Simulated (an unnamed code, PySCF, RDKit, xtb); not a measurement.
# C2H3AlF2: from the formula to a structure, part 2 of 2

Only the formula C2H3AlF2 is given. Aim: find the structure of lowest free energy at 200 K, then its properties.

xtb, the unnamed code and PySCF; isolated molecules. Earlier steps stand in the parts before.

**12. c294a at CCSD(T)/def2-SVP**

Contents of input.yaml:

```yaml
basis:
  gaussian: {orbitals: def2-SVP}
crystal:
  periodic: [false, false, false]
  atoms:
    - {symbol: C, position_ang: [0.571702, -0.532325, 2.089207]}
    - {symbol: C, position_ang: [-0.070657, -0.094717, 1.013094]}
    - {symbol: Al, position_ang: [0.787118, 0.763023, -0.494374]}
    - {symbol: F, position_ang: [1.903192, -0.411564, 2.221106]}
    - {symbol: F, position_ang: [-0.263161, 1.212891, -1.720837]}
    - {symbol: H, position_ang: [0.145749, -1.021695, 2.967152]}
    - {symbol: H, position_ang: [-1.150788, -0.255340, 1.033628]}
    - {symbol: H, position_ang: [2.316846, 1.076999, -0.692197]}
magnetization: {spin_polarized: false, initial_magnetization: 0}
correlation: {method: ccsd_t, frozen_orbitals: {Al: 5, F: 1, C: 1, H: 0}}
```

Launch:

```bash
$ dft run input.yaml --threads 1 --pin off --max-ram 2610MiB --events-out events.jsonl --progress --plain --runs-dir runs
```

What it wrote (excerpt; [...] marks lines left out):

```text
Warning: RAYON_NUM_THREADS=1 ignored (pool sized by the plan → 1); use --threads N
Functional definition: HF
  name "HF"
[...]
861 factors; integrals over basis functions are off by at most 1.4e-3 eV
[...]
mean field -14096.37302096 eV, -518.0321536555 hartree, gradient 1.7e-6 eV, S^2 0.000000; 0 other end points of the search recorded, 0 dependent functions left out
9 core orbitals not correlated: weight in the atoms' cores, before any rotation towards them, 1.000 or more for the frozen orbitals, at most 0.000 for the correlated occupied ones
reference -14096.37302096 eV, -518.0321536555 hartree; 14, 14 occupied and 66, 66 virtual orbitals, 861 factors
second order -18.74456115 eV of doubles, -0.00000000 eV of singles
cycle   1  -19.00055559 eV  change   -2.6e-1 eV  update   1.1e-1
[...]
cycle   9  -19.58750316 eV  change   -4.8e-6 eV  update   2.6e-5
perturbative correction -0.48380916 eV, -0.0177796587 hartree
Total energy: -14116.44433328 eV, -518.7697607785 hartree
```

It took 6.3 s on 1 thread of Intel Xeon 6975P-C (Granite Rapids), shared host.

**13. Free energies and the winner**

Energies in kcal/mol from c380a; G adds the thermal terms to the CCSD(T)/def2-SVP + MP2/def2-TZVPP - MP2/def2-SVP energy.

| label | SMILES | spin | PBE0-D3(BJ)/pcseg-1 | HF/def2-SVP | MP2/def2-SVP | CCSD(T)/def2-SVP + MP2/def2-TZVPP - MP2/def2-SVP | G | share at equilibrium | T1 |
| --- | --- | --- | --- | --- | --- | --- | --- | --- | --- |
| c380a | C=[CH][Al]([F])[F] | singlet | 0.0 | 0.0 | 0.0 | 0.0 | 0.0 | 100.0 % | 0.014 |
| c819c | [F][CH][CH][AlH][F] ‡ | singlet | 53.6 | 58.1 | 57.7 | 59.6 | 56.5 | < 0.1 % | 0.014 |
| c294a | F/C=[CH]\[AlH][F] | singlet | 51.8 | 55.2 | 57.7 | 58.9 | 56.8 | < 0.1 % | 0.014 |

‡ marks the bonded skeleton alone, with all bonds drawn single: no Lewis structure was assigned that passes a check against the bond lengths.

Lowest found: c380a, `C=[CH][Al]([F])[F]`, a singlet of point group Cs. Bond lengths: C1–C2 1.339 Å, C1–Al3 1.921 Å, Al3–F4 1.664 Å, Al3–F5 1.666 Å, C1–H6 1.094 Å, C2–H7 1.093 Å, C2–H8 1.093 Å. Angles: C2–C1–Al3 120.3°, C1–Al3–F4 123.4°, C1–Al3–F5 119.2°, F4–Al3–F5 117.4°, C1–C2–H7 122.2°, C1–C2–H8 122.2°, C2–C1–H6 117.9°, Al3–C1–H6 121.8°, H7–C2–H8 115.6°.

```xyz
8

C     0.0596    0.2116    0.2888
C     1.0967    0.9258   -0.1667
Al    0.2067   -0.7713    1.9331
F    -1.0311   -1.6844    2.5689
F     1.6383   -0.7220    2.7838
H    -0.8600    0.2099   -0.3032
H     1.0467    1.4960   -1.0983
H     2.0480    0.9768    0.3679
```

**14. Density, orbitals and dipole (PBE0/def2-TZVPD)**

Contents of input.yaml:

```yaml
crystal:
  periodic: [false, false, false]
  atoms:
    - {symbol: C, position_ang: [0.059620, 0.211595, 0.288775]}
    - {symbol: C, position_ang: [1.096659, 0.925758, -0.166740]}
    - {symbol: Al, position_ang: [0.206671, -0.771323, 1.933150]}
    - {symbol: F, position_ang: [-1.031108, -1.684353, 2.568921]}
    - {symbol: F, position_ang: [1.638299, -0.722030, 2.783819]}
    - {symbol: H, position_ang: [-0.860001, 0.209909, -0.303210]}
    - {symbol: H, position_ang: [1.046748, 1.496045, -1.098288]}
    - {symbol: H, position_ang: [2.048029, 0.976815, 0.367929]}
basis:
  gaussian:
    orbitals: def2-TZVPD
output: {forces: true, orbitals: {seedname: orbitals}}
hamiltonian:
  xc: {name: PBE0}
total_charge: 0
```

Launch:

```bash
$ dft run input.yaml --threads 1 --pin off --max-ram 2610MiB --events-out events.jsonl --progress --plain --runs-dir runs
```

What it wrote (excerpt; [...] marks lines left out):

```text
Warning: RAYON_NUM_THREADS=1 ignored (pool sized by the plan → 1); use --threads N
Functional definition: PBE0
  name "PBE0"
[...]
1189 factors; their error is unknown
[...]
mean field -14149.76404830 eV, -519.9942377204 hartree, gradient 1.3e-5 eV, S^2 0.000000; 0 other end points of the search recorded, 0 dependent functions left out
[...]
reference -14149.76409076 eV, -519.9942392808 hartree; 23, 23 occupied and 201, 201 virtual orbitals, 1189 factors
[...]
Atom 3 at    -1.031108    -1.684353     2.568921 Å, force     0.467504     0.350354    -0.248480 eV/Å
Atom 4 at     1.638299    -0.722030     2.783819 Å, force    -0.541706    -0.027973    -0.307324 eV/Å
Atom 5 at    -0.860001     0.209909    -0.303210 Å, force     0.158656     0.009646     0.087082 eV/Å
Atom 6 at     1.046748     1.496045    -1.098288 Å, force     0.011873    -0.093623     0.155490 eV/Å
Atom 7 at     2.048029     0.976815     0.367929 Å, force    -0.172676    -0.014526    -0.088653 eV/Å
Dipole moment:    -0.000149     0.286241    -0.451165 e Å
```

Wall time 6.9 s (1 thread of Intel Xeon 6975P-C (Granite Rapids), shared host).

**15. Frequencies after a tight-binding relaxation (GFN2-xTB)**

Contents of start.xyz:

```xyz
8
c380a
C      0.059620     0.211595     0.288775
C      1.096659     0.925758    -0.166740
Al     0.206671    -0.771323     1.933150
F     -1.031108    -1.684353     2.568921
F      1.638299    -0.722030     2.783819
H     -0.860001     0.209909    -0.303210
H      1.046748     1.496045    -1.098288
H      2.048029     0.976815     0.367929
```

Launch:

```bash
$ xtb start.xyz --gfn 2 --ohess tight
```

What it wrote (excerpt; [...] marks lines left out):

```text
[...]
         ::                     SUMMARY                     ::
         :::::::::::::::::::::::::::::::::::::::::::::::::::::
         :: total energy             -16.466397020563 Eh    ::
         :: gradient norm              0.000238320341 Eh/a0 ::
         :: HOMO-LUMO gap              4.410055504621 eV    ::
         ::.................................................::
         :: SCC energy               -16.607785153587 Eh    ::
         :: -> isotropic ES            0.056667185365 Eh    ::
         :: -> anisotropic ES          0.001348211272 Eh    ::
         :: -> anisotropic XC          0.002035775707 Eh    ::
         :: -> dispersion             -0.003471343248 Eh    ::
         :: repulsion energy           0.141388133024 Eh    ::
         :: add. restraining           0.000000000000 Eh    ::
         :: total charge               0.000000000000 e     ::
         :::::::::::::::::::::::::::::::::::::::::::::::::::::
[...]
          | TOTAL ENERGY              -16.466397020553 Eh   |
          | TOTAL ENTHALPY            -16.413800119790 Eh   |
          | TOTAL FREE ENERGY         -16.452305605699 Eh   |
          | GRADIENT NORM               0.000238441942 Eh/α |
[...]
```

**16. Electronic excitations (TD-PBE0/def2-SVPD)**

An in-house driver calls PySCF's response routines at TD-PBE0/def2-SVPD; it has no typed input.

What it wrote:

```text
coarse grid: 7832 points
cycle   1  E = -519.4094394871  dE =  1.684e-01  |g| = 7.775e-01  |ddm| = 3.521e+00
cycle   2  E = -519.2519261465  dE =  1.575e-01  |g| = 1.270e+00  |ddm| = 1.564e+00
cycle   3  E = -519.5206887651  dE = -2.688e-01  |g| = 7.526e-02  |ddm| = 8.673e-01
cycle   4  E = -519.5219427516  dE = -1.254e-03  |g| = 3.128e-02  |ddm| = 1.196e-01
cycle   5  E = -519.5221801170  dE = -2.374e-04  |g| = 1.015e-02  |ddm| = 3.656e-02
cycle   6  E = -519.5222073319  dE = -2.721e-05  |g| = 1.890e-03  |ddm| = 1.216e-02
cycle   7  E = -519.5222082512  dE = -9.193e-07  |g| = 1.745e-04  |ddm| = 2.371e-03
final grid: 73632 points
cycle   8  E = -519.5929882071  dE = -1.855e-05  |g| = 5.047e-03  |ddm| = 4.177e-02
cycle   9  E = -519.5929851886  dE =  3.019e-06  |g| = 6.177e-03  |ddm| = 1.154e-02
cycle  10  E = -519.5929952093  dE = -1.002e-05  |g| = 6.317e-04  |ddm| = 6.228e-03
cycle  11  E = -519.5929952737  dE = -6.442e-08  |g| = 1.612e-04  |ddm| = 5.484e-04
cycle  12  E = -519.5929952787  dE = -4.927e-09  |g| = 4.129e-05  |ddm| = 2.257e-04
cycle  13  E = -519.5929952790  dE = -3.533e-10  |g| = 2.016e-05  |ddm| = 6.527e-05
converged SCF energy = -519.5929952790

Static polarisability (au): isotropic 46.045, principal 35.349 43.468 59.318

Singlet excitations
state   eV       nm        f      main configurations
  1   6.0840    203.8   0.01015   H-1->L 0.98
  2   6.6488    186.5   0.03213   H->L+1 0.98
  3   6.6868    185.4   0.25508   H->L 0.94
  4   7.3625    168.4   0.15469   H-1->L+1 0.95
  5   8.2203    150.8   0.02445   H->L+3 0.97
  6   8.3632    148.2   0.01143   H-4->L 0.54, H-1->L+2 0.29
  7   8.4096    147.4   0.01006   H-1->L+2 0.66, H-4->L 0.18, H-6->L 0.08
  8   8.5734    144.6   0.00012   H-2->L 0.87, H-4->L 0.09

Triplet excitations (Tamm-Dancoff, eV): 4.0592 5.3389 6.4453
```

The roots found:

```csv
excited state,energy (eV),strength
1,6.084,0.0101
2,6.649,0.0321
3,6.687,0.2551
4,7.362,0.1547
5,8.220,0.0244
6,8.363,0.0114
7,8.410,0.0101
8,8.573,0.0001
```

**17. NMR shieldings (GIAO PBE0/pcSseg-1)**

An in-house driver calls PySCF's response routines at GIAO PBE0/pcSseg-1; it has no typed input.

What it wrote:

```text
coarse grid: 7832 points
cycle   1  E = -519.6646628152  dE =  2.123e-01  |g| = 8.480e-01  |ddm| = 2.570e+00
cycle   2  E = -519.5149037559  dE =  1.498e-01  |g| = 1.339e+00  |ddm| = 1.181e+00
cycle   3  E = -519.7860419139  dE = -2.711e-01  |g| = 7.390e-02  |ddm| = 7.197e-01
cycle   4  E = -519.7871894525  dE = -1.148e-03  |g| = 3.412e-02  |ddm| = 8.309e-02
cycle   5  E = -519.7874475702  dE = -2.581e-04  |g| = 1.118e-02  |ddm| = 2.691e-02
cycle   6  E = -519.7874795187  dE = -3.195e-05  |g| = 1.790e-03  |ddm| = 8.867e-03
cycle   7  E = -519.7874803248  dE = -8.061e-07  |g| = 2.417e-04  |ddm| = 1.372e-03
final grid: 73632 points
cycle   8  E = -519.8285903283  dE = -2.863e-05  |g| = 5.022e-03  |ddm| = 1.378e-02
cycle   9  E = -519.8285881785  dE =  2.150e-06  |g| = 5.797e-03  |ddm| = 8.318e-03
cycle  10  E = -519.8285971464  dE = -8.968e-06  |g| = 4.795e-04  |ddm| = 4.535e-03
cycle  11  E = -519.8285971703  dE = -2.394e-08  |g| = 2.319e-04  |ddm| = 3.237e-04
cycle  12  E = -519.8285971787  dE = -8.407e-09  |g| = 3.318e-05  |ddm| = 1.404e-04
cycle  13  E = -519.8285971788  dE = -1.023e-10  |g| = 2.425e-05  |ddm| = 4.086e-05
converged SCF energy = -519.8285971788

GIAO shielding tensors (ppm)
atom      isotropic    diamagn.    paramagn.     s11        s22        s33       span
  0 C       51.243     255.753    -204.510    -60.506     36.246    177.989    238.494
  1 C       23.715     254.039    -230.324   -115.394     23.345    163.193    278.587
  2 Al     467.449     793.288    -325.839    399.855    470.162    532.330    132.475
  3 F      339.084     469.957    -130.873    264.775    313.277    439.199    174.424
  4 F      350.400     469.422    -119.022    261.938    341.878    447.384    185.446
  5 H       25.272      31.429      -6.157     23.856     24.889     27.072      3.215
  6 H       24.319      29.805      -5.487     20.960     24.066     27.931      6.971
  7 H       24.497      29.688      -5.191     20.623     23.886     28.982      8.359
```

Isotropic shieldings (absolute, not shifts):

```
atoms  shielding (ppm)
   C1             51.2
   C2             23.7
  Al3            467.4
   F4            339.1
   F5            350.4
   H6            25.27
   H7            24.32
   H8            24.50
```

**18. The cation at the same geometry (PBE0/def2-TZVPD)**

Contents of input.yaml:

```yaml
crystal:
  periodic: [false, false, false]
  atoms:
    - symbol: C
      position_ang: [0.059620, 0.211595, 0.288775]
    - symbol: C
      position_ang: [1.096659, 0.925758, -0.166740]
    - symbol: Al
      position_ang: [0.206671, -0.771323, 1.933150]
    - symbol: F
      position_ang: [-1.031108, -1.684353, 2.568921]
    - symbol: F
      position_ang: [1.638299, -0.722030, 2.783819]
    - symbol: H
      position_ang: [-0.860001, 0.209909, -0.303210]
    - symbol: H
      position_ang: [1.046748, 1.496045, -1.098288]
    - symbol: H
      position_ang: [2.048029, 0.976815, 0.367929]
basis:
  gaussian:
    orbitals: def2-TZVPD
total_charge: 1
magnetization:
  spin_polarized: true
  initial_magnetization: 1
hamiltonian:
  xc: {name: PBE0}
```

Launch:

```bash
$ dft run input.yaml --threads 1 --pin off --max-ram 2610MiB --events-out events.jsonl --progress --plain --runs-dir runs
```

What it wrote (excerpt; [...] marks lines left out):

```text
Warning: RAYON_NUM_THREADS=1 ignored (pool sized by the plan → 1); use --threads N
Functional definition: PBE0
  name "PBE0"
[...]
1189 factors; their error is unknown
[...]
mean field -14138.83474627 eV, -519.5925932790 hartree, gradient 1.6e-5 eV, S^2 0.752695; 2 other end points of the search recorded, 0 dependent functions left out
reference -14138.83478673 eV, -519.5925947660 hartree; 23, 22 occupied and 201, 202 virtual orbitals, 1189 factors
Total energy: -14138.83478673 eV, -519.5925947660 hartree
```

Run time: 35 s. Hardware: 1 thread of Intel Xeon 6975P-C (Granite Rapids), shared host; peak memory 0.87 GiB.

Difference from the parent: 10.93 eV.

**19. The anion at the same geometry (PBE0/def2-TZVPD)**

Contents of input.yaml:

```yaml
crystal:
  periodic: [false, false, false]
  atoms:
    - {symbol: C, position_ang: [0.059620, 0.211595, 0.288775]}
    - {symbol: C, position_ang: [1.096659, 0.925758, -0.166740]}
    - {symbol: Al, position_ang: [0.206671, -0.771323, 1.933150]}
    - {symbol: F, position_ang: [-1.031108, -1.684353, 2.568921]}
    - {symbol: F, position_ang: [1.638299, -0.722030, 2.783819]}
    - {symbol: H, position_ang: [-0.860001, 0.209909, -0.303210]}
    - {symbol: H, position_ang: [1.046748, 1.496045, -1.098288]}
    - {symbol: H, position_ang: [2.048029, 0.976815, 0.367929]}
basis:
  gaussian:
    orbitals: def2-TZVPD
total_charge: -1
magnetization:
  spin_polarized: true
  initial_magnetization: 1
hamiltonian:
  xc: {name: PBE0}
scf:
  lower_state_search: "off"
```

Launch:

```bash
$ dft run input.yaml --threads 1 --pin off --max-ram 2610MiB --events-out events.jsonl --progress --plain --runs-dir runs
```

What it wrote (excerpt; [...] marks lines left out):

```text
Warning: RAYON_NUM_THREADS=1 ignored (pool sized by the plan → 1); use --threads N
Functional definition: PBE0
  name "PBE0"
[...]
1189 factors; their error is unknown
[...]
mean field -14149.49564261 eV, -519.9843739932 hartree, gradient 2.7e-6 eV, S^2 0.760030; 0 other end points of the search recorded, 0 dependent functions left out
reference -14149.49569511 eV, -519.9843759228 hartree; 24, 23 occupied and 200, 201 virtual orbitals, 1189 factors
Total energy: -14149.49569511 eV, -519.9843759228 hartree
Checks for a lower state left out: stability, starts, cluster_reference, orbital_swaps, neighbouring_geometries, increment
```

Run time: 32 s. Hardware: 1 thread of Intel Xeon 6975P-C (Granite Rapids), shared host; peak memory 0.88 GiB.

Parent less the species with the added electron: -0.27 eV. The extra electron isn't bound at this geometry, so the number measures the basis, not the molecule.

**20. The triplet at the same geometry (PBE0/def2-TZVPD)**

Contents of input.yaml:

```yaml
crystal:
  periodic: [false, false, false]
  atoms:
    - symbol: C
      position_ang: [0.059620, 0.211595, 0.288775]
    - symbol: C
      position_ang: [1.096659, 0.925758, -0.166740]
    - symbol: Al
      position_ang: [0.206671, -0.771323, 1.933150]
    - symbol: F
      position_ang: [-1.031108, -1.684353, 2.568921]
    - symbol: F
      position_ang: [1.638299, -0.722030, 2.783819]
    - symbol: H
      position_ang: [-0.860001, 0.209909, -0.303210]
    - symbol: H
      position_ang: [1.046748, 1.496045, -1.098288]
    - symbol: H
      position_ang: [2.048029, 0.976815, 0.367929]
basis:
  gaussian: {orbitals: def2-TZVPD}
magnetization: {spin_polarized: true, initial_magnetization: 2}
hamiltonian: {xc: pbe0}
```

Launch:

```bash
$ dft run input.yaml --threads 1 --pin off --max-ram 2610MiB --events-out events.jsonl --progress --plain --runs-dir runs
```

What it wrote (excerpt; [...] marks lines left out):

```text
Warning: RAYON_NUM_THREADS=1 ignored (pool sized by the plan → 1); use --threads N
Functional definition: PBE0
  name "PBE0"
[...]
1189 factors; their error is unknown
[...]
mean field -14145.78448322 eV, -519.8479914012 hartree, gradient 5.0e-5 eV, S^2 2.007552; 2 other end points of the search recorded, 0 dependent functions left out
reference -14145.78452865 eV, -519.8479930708 hartree; 24, 22 occupied and 200, 202 virtual orbitals, 1189 factors
Total energy: -14145.78452865 eV, -519.8479930708 hartree
```

It took 19 s on 1 thread of Intel Xeon 6975P-C (Granite Rapids), shared host; peak memory 0.62 GiB.

It lies 3.98 eV above the singlet.

**21. Stability of the closed-shell solution (PBE0/def2-SVP)**

Contents of run.py:

```python
from pyscf import gto, dft

molecule = gto.Mole()
molecule.atom = [
    ('C', (0.059620, 0.211595, 0.288775)),
    ('C', (1.096659, 0.925758, -0.166740)),
    ('Al', (0.206671, -0.771323, 1.933150)),
    ('F', (-1.031108, -1.684353, 2.568921)),
    ('F', (1.638299, -0.722030, 2.783819)),
    ('H', (-0.860001, 0.209909, -0.303210)),
    ('H', (1.046748, 1.496045, -1.098288)),
    ('H', (2.048029, 0.976815, 0.367929)),
]
molecule.max_memory = 1860
molecule.verbose = 3
molecule.charge = 0
molecule.basis = 'def2-svp'
molecule.build()

mf = dft.RKS(molecule)
mf.xc = 'pbe0'
mf = mf.density_fit(auxbasis='def2-universal-jkfit')
mf.max_cycle = 100
mf.grids.level = 3
mf.kernel()
if not mf.converged:
    mf = mf.newton().run(mf.mo_coeff, mf.mo_occ)

energy = mf.e_tot
print('E(%s) = %.9f' % ('PBE0', energy))
mo_i, mo_e, stable_i, stable_e = mf.stability(internal=True, external=True, return_status=True)
print('stable: internal', stable_i, 'external', stable_e)
```

Launch:

```bash
$ OMP_NUM_THREADS=1 python run.py
```

What it wrote:

```text
converged SCF energy = -519.565882248034
E(PBE0) = -519.565882248
<class 'pyscf.df.df_jk.DFRKS'> wavefunction is stable in the internal stability analysis
<class 'pyscf.df.df_jk.DFRKS'> wavefunction is stable in the real -> complex stability analysis
<class 'pyscf.df.df_jk.DFRKS'> wavefunction is stable in the RHF/RKS -> UHF/UKS stability analysis
stable: internal True external True
```

**22. What came out**

This closing draws on all 2 parts.

| quantity | value |
| --- | --- |
| lowest structure found | C=[CH][Al]([F])[F], singlet, Cs |
| next finalist | [F][CH][CH][AlH][F] ‡, singlet, 56.5 kcal/mol higher in G |
| share at equilibrium, among the finalists | 100.0 % |
| funnel | 112 starts, 70 minima at GFN2-xTB, 8 screening runs, 2 rescued, 3 relaxed, 3 ranked |
| harmonic wavenumbers, lowest and highest (PBE0-D3(BJ)/pcseg-1) | 85 and 3231 cm⁻¹ |
| rotational constants, same geometry | 0.2118, 0.09089, 0.06359 cm⁻¹ |
| dipole moment (PBE0/def2-TZVPD) | 2.57 D |
| HOMO energy (PBE0/def2-TZVPD) | -8.61 eV |
| LUMO energy (PBE0/def2-TZVPD) | -1.47 eV |
| HOMO–LUMO gap (PBE0/def2-TZVPD) | 7.14 eV |
| lowest excitation (TD-PBE0/def2-SVPD) | 6.08 eV (f = 0.010) |
| strongest of the states computed, same level | 6.69 eV (f = 0.255) |
| lowest triplet excitation, same level, Tamm-Dancoff | 4.06 eV |
| vertical ionisation energy | 10.93 eV |
| vertical electron affinity | -0.27 eV (unbound: the value depends on the basis) |
| vertical triplet less singlet | +3.98 eV |

What this shows: The lowest structure found is `C=[CH][Al]([F])[F]`. The margin of 56.5 kcal/mol over the next finalist is beyond the usual error of the last level; it says nothing of structures that weren't ranked. PBE0-D3(BJ)/pcseg-1, HF/def2-SVP and MP2/def2-SVP already put its bonding pattern lowest among the structures in one piece. Lowest found is not proven lowest: the search is finite, and each finalist counts with one conformer. Patterns outside the rules of the enumeration were met only by chance.

‡ marks the bonded skeleton alone, with all bonds drawn single: no Lewis structure was assigned that passes a check against the bond lengths.
